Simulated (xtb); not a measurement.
# C2H2AlBrCl− (SMILES C#[C][AlH-]([Cl])[Br]): GFN0-xTB

Aim: a structure relaxation of C2H2AlBrCl−. 

The results are computed with xtb 6.7.1.

5 further runs of the same task are left out: 5 set aside as unsound or not needed.

### Step 1. Starting point

The species is C2H2AlBrCl− (7 atoms), meant as a singlet with charge -1. As SMILES, `C#[C][AlH-]([Cl])[Br]`. All atoms were displaced at random from a relaxed shape. The run starts from this shape.

Bond lengths: C1–C2 1.182 Å, C2–Al3 1.966 Å, Al3–Cl4 2.086 Å, Al3–Br5 2.343 Å, C1–H6 1.129 Å, Al3–H7 1.561 Å. Angles: C1–C2–Al3 175.6°, C2–Al3–Cl4 110.1°, C2–Al3–Br5 105.0°, Cl4–Al3–Br5 113.9°, C2–C1–H6 169.7°, C2–Al3–H7 114.5°, Cl4–Al3–H7 108.4°, Br5–Al3–H7 105.0°.

### Step 2. A structure relaxation at GFN0-xTB

coord reads:

```
$coord
     -2.130174876723      0.519410122615      3.275084346589  c
     -0.968786995051      0.184475064286      1.396734373233  c
      1.160802066574     -0.507882793254     -1.568000251908  al
     -0.792683417497     -2.772511683745     -4.136780562157  cl
      2.250059102069      3.479968453021     -3.154519819838  br
     -3.521882578465      0.948340158382      4.835525693999  h
      3.733475212639     -1.811982791859     -0.947433089842  h
$end
```

Launch:

```
$ xtb coord --gfn0 --chrg -1 -o vtight > out.txt 2> xtb.err
```

Log:

```text
* xtb version 6.7.1
[...]
[WARNING] Please study the warnings concerning your input carefully
-1- prog_main_parseArguments: The use of '--gfn0' is discouraged, please use '--gfn 0' next time
########################################################################
[...]
          :  # basis functions                  42          :
[...]
          :  # electrons                        28          :
[...]
 Zeroth order Hamiltonian       ...        0 min,  0.001 sec ( 12.464%)
[...]
   *** GEOMETRY OPTIMIZATION CONVERGED AFTER 14 ITERATIONS ***
[...]
         ::                     SUMMARY                     ::
         :::::::::::::::::::::::::::::::::::::::::::::::::::::
         :: total energy             -16.137292618485 Eh    ::
         :: gradient norm              0.000041933401 Eh/a0 ::
         :: HOMO-LUMO gap              4.919298234344 eV    ::
         ::.................................................::
         :: H0 energy                -15.029503374029 Eh    ::
         :: repulsion energy           0.144380248407 Eh    ::
         :: electrostat energy        -1.249852901315 Eh    ::
         :: -> Gsolv                   0.000000000000 Eh    ::
         ::    -> Gsasa                0.000000000000 Eh    ::
         ::    -> Gshift               0.000000000000 Eh    ::
         :: dispersion energy         -0.002316591548 Eh    ::
         :: short-range corr.          0.000000000000 Eh    ::
         :: add. restraining           0.000000000000 Eh    ::
         :: total charge              -1.000000000000 e     ::
         :::::::::::::::::::::::::::::::::::::::::::::::::::::
[...]
        14        2.0000           -0.4238092             -11.5324 (HOMO)
        15                         -0.2430283              -6.6131 (LUMO)
[...]
     #   Z          covCN         q      C6AA      α(0)
     1   6 c        1.909    -0.324    41.905    10.442
     2   6 c        1.818    -0.182    37.050     9.824
     3  13 al       3.271     0.316   139.103    22.967
     4  17 cl       0.765    -0.406   110.107    16.039
     5  35 br       0.790    -0.406   191.682    22.336
     6   1 h        0.927     0.084     1.942     2.179
     7   1 h        0.877    -0.082     4.980     3.494
[...]
     #   Z sym  total        # sym  WBO       # sym  WBO       # sym  WBO
 ---------------------------------------------------------------------------
     1   6 c    3.959 --     2 c    2.892     6 h    0.960
     2   6 c    3.709 --     1 c    2.892     3 al   0.778
     3  13 al   3.463 --     5 br   0.962     7 h    0.850     4 cl   0.782
                             2 c    0.778
     4  17 cl   0.845 --     3 al   0.782
     5  35 br   1.027 --     3 al   0.962
     6   1 h    0.986 --     1 c    0.960
     7   1 h    0.877 --     3 al   0.850
 ---------------------------------------------------------------------------
[...]
          | TOTAL ENERGY              -16.137292618485 Eh   |
          | GRADIENT NORM               0.000041933401 Eh/α |
          | HOMO-LUMO GAP               4.919298234344 eV   |
           -------------------------------------------------
[...]
```

Standard error:

```text
normal termination of xtb
```

Wall time 0.17 s (1 thread of Intel Xeon at 2.50GHz (Skylake/Cascade Lake), shared host).

Step by step:

| step | energy from the first frame kept (eV) |
| --- | --- |
| 0 | 0.0000 |
| 1 | -0.1715 |
| 2 | -0.1960 |
| 3 | -0.2034 |
| 4 | -0.2094 |
| 5 | -0.2113 |
| 6 | -0.2121 |
| 7 | -0.2123 |
| 8 | -0.2123 |
| 9 | -0.2123 |
| 10 | -0.2123 |
| 11 | -0.2123 |
| 12 | -0.2123 |
| 13 | -0.2123 |

After the run. Bond lengths: C1–C2 1.214 Å, C2–Al3 1.987 Å, Al3–Cl4 2.167 Å, Al3–Br5 2.318 Å, C1–H6 1.068 Å, Al3–H7 1.565 Å. Angles: C1–C2–Al3 178.8°, C2–Al3–Cl4 109.8°, C2–Al3–Br5 111.5°, Cl4–Al3–Br5 114.2°, C2–C1–H6 179.7°, C2–Al3–H7 102.7°, Cl4–Al3–H7 109.4°, Br5–Al3–H7 108.6°.

### Step 3. Results

At GFN0-xTB:

```
                      quantity         value
       total energy at the end  -16.13729 Eh
                   HOMO energy     -11.53 eV
                   LUMO energy      -6.61 eV
                 HOMO–LUMO gap       4.92 eV
             dispersion energy  -6.08 kJ/mol
mean polarisability (D4 model)    87.3 bohr³
```

**Reading.** At the final geometry: Bond lengths: C1–C2 1.214 Å, C2–Al3 1.987 Å, Al3–Cl4 2.167 Å, Al3–Br5 2.318 Å, C1–H6 1.068 Å, Al3–H7 1.565 Å. Angles: C1–C2–Al3 178.8°, C2–Al3–Cl4 109.8°, C2–Al3–Br5 111.5°, Cl4–Al3–Br5 114.2°, C2–C1–H6 179.7°, C2–Al3–H7 102.7°, Cl4–Al3–H7 109.4°, Br5–Al3–H7 108.6°. The optimisation took 14 steps and changed the energy by -0.212 eV.
